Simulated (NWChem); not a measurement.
Species: oxalic acid (C2H2O4); SMILES O=C(O)C(=O)O

```xyz
8

O      1.0703     1.4032    -0.0115
C     -0.1132     0.7639     0.0004
O     -1.1994     1.2998     0.0113
C      0.1132    -0.7639     0.0004
O     -1.0703    -1.4032    -0.0115
O      1.1994    -1.2998     0.0113
H      0.8534     2.3613    -0.0092
H     -0.8534    -2.3613    -0.0092
```
Atoms are numbered in this order, from 1.

Results from NWChem. Coordinates come from a PBE-D3(BJ)/def2-SVP optimisation. Level: M05-2X/def2-SVP with COSMO at NWChem's default radii, gas-phase geometry; rows give the dielectric constant.

| dielectric constant | electrostatic solvation energy (kcal/mol) | dipole in solution (D) |
|---|---|---|
| 1.5 | ? | 0.03 |
| 3.9 | -9.6 | 0.03 |
| 37.5 | -12.8 | 0.03 |
| 46.7 | -12.9 | 0.04 |
| 78.4 | -13.1 | 0.04 |

### Question
Some entries are withheld; supply them.

### Answer

- 1.5, electrostatic solvation energy (kcal/mol): -4.1
